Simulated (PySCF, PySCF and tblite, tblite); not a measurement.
# C6H10S2: a path driven as rotation about a bond, and NMR exchange, part 2 of 2

PySCF and tblite. Atoms count from 0. The steps go on from the part before.

## (9) Shieldings, end: PBE0/pcSseg-1

Job settings and geometry (Å):

```
{"job": {"kind": "nmr", "xc": "PBE0", "basis": "pcSseg-1", "pop": false}, "charge": 0, "multiplicity": 1}
C     -1.200221     2.072440    -0.120410
C     -0.921774     1.414945    -1.472995
C     -0.280384     0.129181    -1.294965
C      0.225949    -0.950762    -1.159820
C      0.906242    -2.174801    -0.864570
S      2.178791    -1.960195     0.503600
S      1.789633    -0.167188     1.330547
C      0.441923    -0.549493     2.503221
H     -0.273499     2.191651     0.436701
H     -1.651129     3.051557    -0.264660
H     -1.880245     1.460156     0.468381
H     -0.265648     2.055536    -2.069254
H     -1.857264     1.276129    -2.023330
H      1.474988    -2.538895    -1.719543
H      0.217007    -2.944591    -0.515048
H      0.268221     0.355668     3.074501
H      0.751896    -1.357139     3.158140
H     -0.449415    -0.818800     1.944784
```

What it wrote:

```text
coarse grid: 15968 points
cycle   1  E = -1030.2487052632  dE =  8.940e-01  |g| = 3.950e-01  |ddm| = 4.301e+00
cycle   2  E = -1030.2538076264  dE = -5.102e-03  |g| = 3.718e-01  |ddm| = 9.952e-01
cycle   3  E = -1030.2885024806  dE = -3.469e-02  |g| = 9.631e-02  |ddm| = 4.816e-01
cycle   4  E = -1030.2902142312  dE = -1.712e-03  |g| = 5.669e-02  |ddm| = 1.353e-01
cycle   5  E = -1030.2909825160  dE = -7.683e-04  |g| = 1.101e-02  |ddm| = 5.182e-02
cycle   6  E = -1030.2910107210  dE = -2.821e-05  |g| = 3.797e-03  |ddm| = 1.708e-02
cycle   7  E = -1030.2910144503  dE = -3.729e-06  |g| = 7.357e-04  |ddm| = 5.233e-03
final grid: 144464 points
cycle   8  E = -1030.3443511432  dE = -3.472e-05  |g| = 9.887e-03  |ddm| = 5.004e-02
cycle   9  E = -1030.3443364580  dE =  1.469e-05  |g| = 1.235e-02  |ddm| = 2.113e-02
cycle  10  E = -1030.3443757130  dE = -3.925e-05  |g| = 1.027e-03  |ddm| = 1.236e-02
cycle  11  E = -1030.3443759582  dE = -2.453e-07  |g| = 3.895e-04  |ddm| = 1.315e-03
cycle  12  E = -1030.3443759887  dE = -3.047e-08  |g| = 1.693e-04  |ddm| = 4.594e-04
cycle  13  E = -1030.3443759959  dE = -7.207e-09  |g| = 3.240e-05  |ddm| = 1.618e-04
cycle  14  E = -1030.3443759962  dE = -2.415e-10  |g| = 7.418e-06  |ddm| = 3.831e-05
converged SCF energy = -1030.3443759962

GIAO shielding tensors (ppm)
atom      isotropic    diamagn.    paramagn.     s11        s22        s33       span
  0 C      169.330     248.592     -79.262    155.818    166.004    186.169     30.352
  1 C      170.830     251.532     -80.702    161.098    170.814    180.579     19.482
  2 C       81.535     265.188    -183.653    -14.154     10.301    248.458    262.612
  3 C      110.960     263.727    -152.767     30.764     36.332    265.783    235.020
  4 C      158.022     256.070     -98.047    123.946    169.122    180.999     57.053
  5 S      432.282    1056.152    -623.870    249.915    469.623    577.307    327.392
  6 S      504.006    1056.539    -552.533    327.493    467.897    716.628    389.135
  7 C      156.613     252.558     -95.946    126.489    154.512    188.838     62.349
  8 H       30.032      31.681      -1.648     25.337     29.990     34.770      9.432
  9 H       30.543      28.628       1.914     25.683     27.498     38.447     12.764
 10 H       30.445      31.456      -1.011     27.389     29.095     34.849      7.460
 11 H       29.158      29.207      -0.049     24.036     27.713     35.725     11.689
 12 H       29.225      28.907       0.319     23.553     27.855     36.268     12.714
 13 H       28.333      29.166      -0.833     21.759     26.741     36.499     14.740
 14 H       28.078      30.860      -2.782     21.831     26.787     35.615     13.784
 15 H       30.021      30.558      -0.537     25.134     26.387     38.542     13.408
 16 H       29.705      29.648       0.057     24.668     27.564     36.884     12.216
 17 H       29.514      32.850      -3.336     24.219     29.557     34.767     10.547
```

Wall time 26 s (1 thread of Arm Neoverse V2, shared host); peak memory 0.85 GiB.

In short: HOMO -6.71 eV, LUMO -0.17 eV; dipole 2.49 D.

## (10) Kinetics and line shapes

Job settings and geometry (Å):

```
{"job": {"smiles": "CCC#CCSSC", "charge": 0, "mult": 1, "motion": "rotation", "what": "dichalcogenide", "atoms": [5, 6], "drives": [{"terms": [["t", [4, 5, 6, 7], 1.0]], "by": 180, "n": 12}], "study": "path", "level": {"kind": "nmr", "xc": "PBE0", "basis": "pcSseg-1"}, "fields": [100, 270, 400], "first": 3, "seed": 88, "kind": "path"}, "charge": 0, "multiplicity": 1}
C     -1.371039     1.968405    -0.190710
C     -1.183383     1.149193    -1.468592
C     -0.391095    -0.041437    -1.230779
C      0.247694    -1.040999    -1.048251
C      1.045284    -2.207185    -0.784528
S      2.340934    -1.895193     0.507660
S      1.278903    -1.902315     2.228969
C      0.834933    -0.143863     2.426939
H     -0.408505     2.293992     0.199149
H     -1.974826     2.849123    -0.397329
H     -1.873831     1.377080     0.572260
H     -0.684009     1.757365    -2.228679
H     -2.159151     0.847428    -1.861199
H      1.612619    -2.503471    -1.667260
H      0.437753    -3.040572    -0.430625
H      0.264578    -0.075763     3.346870
H      0.232930     0.166095     1.579559
H      1.741452     0.448434     2.498289
```

What it wrote:

```text
stationary points (kcal/mol above the start)
  n  kind          group   xTB      DFT    lowest mode
  0  minimum      C1       0.00     0.00      21.4
  1  saddle       C1       9.21    11.56    -115.4
  2  minimum      C1       1.07     2.03     -14.5

GFN2-xTB energies: T/K, barrier G, reaction G (kcal/mol), k forward, k back (1/s)
 150.00     9.39     0.90     0.0642       1.32
 200.00     9.53     0.87        159   1.43e+03
 250.00     9.69     0.84   1.77e+04   9.69e+04
 298.15     9.84     0.82   3.77e+05    1.5e+06
 350.00    10.02     0.79   4.02e+06   1.25e+07
 400.00    10.20     0.76   2.22e+07    5.8e+07
 500.00    10.58     0.71   2.48e+08   5.06e+08

PBE0/pcSseg-1 + D3(BJ) energies: T/K, barrier G, reaction G (kcal/mol), k forward, k back (1/s)
 150.00    11.74     1.86   2.45e-05     0.0127
 200.00    11.88     1.83      0.434       43.9
 250.00    12.03     1.81        157   5.97e+03
 298.15    12.19     1.78   7.19e+03   1.45e+05
 350.00    12.37     1.75   1.38e+05   1.71e+06
 400.00    12.55     1.72   1.16e+06   1.02e+07
 500.00    12.92     1.67   2.34e+07   1.26e+08
```

Barriers by level (kcal/mol; entropies in cal/(mol K)). Zero-point and thermal terms come from xTB in every row. ΔG‡ leaves symmetry out; the rate counts one path; effective ΔG‡, where given, is the barrier that would give that rate by Eyring's equation alone:

```csv
level,ΔE‡,with zero-point,ΔH‡,ΔS‡,ΔG‡ (298 K),ΔE of reaction,k at 298 K (1/s),effective ΔG‡
GFN2-xTB,9.21,9.13,8.54,-4.4,9.84,1.07,3.8e+05,9.84
PBE0/pcSseg-1 + D3(BJ),11.56,11.48,10.89,-4.4,12.19,2.03,7.2e+03,12.19
```

Sites that the driver pairs across this motion, and where their lines would merge (no couplings; faster rotations or exchange between molecules can average them sooner):

```csv
nucleus,sites: shielding (ppm),proton frequency (MHz),spread (Hz),coalescence (K),lines at 298 K
¹³C,C2: 94.7; C2 (end): 81.5,400,1322,not given,–
¹³C,C3: 100.3; C3 (end): 111.0,400,1072,not given,–
¹³C,C4: 149.3; C4 (end): 158.0,400,874,not given,–
¹H,"H15, H16, H17: 29.12; H15, H16, H17 (end): 29.75",400,252,not given,–
¹³C,C0: 171.5; C0 (end): 169.3,400,223,not given,–
¹H,H14: 28.33; H14 (end): 28.08,400,100,not given,–
¹³C,C7: 157.5; C7 (end): 156.6,400,88,not given,–
¹H,H13: 28.53; H13 (end): 28.33,400,80,not given,–
```

A dash: the driver gave no coalescence for this row (it judged the minor form too scarce).

Rows that set an atom against itself at the end compare its shielding in the two forms.

## (11) Outcome

The summary covers parts 1 to 2.

| quantity | value |
| --- | --- |
| barrier (PBE0/pcSseg-1 + D3(BJ)) | ΔE‡ 11.6, ΔG‡(298 K) 12.2 kcal/mol |
| barrier (GFN2-xTB) | ΔE‡ 9.2 kcal/mol |
| rate at 298 K | 7.2e+03 s⁻¹ |
| end of the path | 2.0 kcal/mol from the start |

What this shows: DFT puts the top 11.6 kcal/mol above the start (xTB: 9.2); the rate from the DFT barrier is 7.2e+03 s⁻¹ at 298 K. An error of 1.4 kcal/mol changes that rate tenfold. It was not proven that each saddle links the two ends.
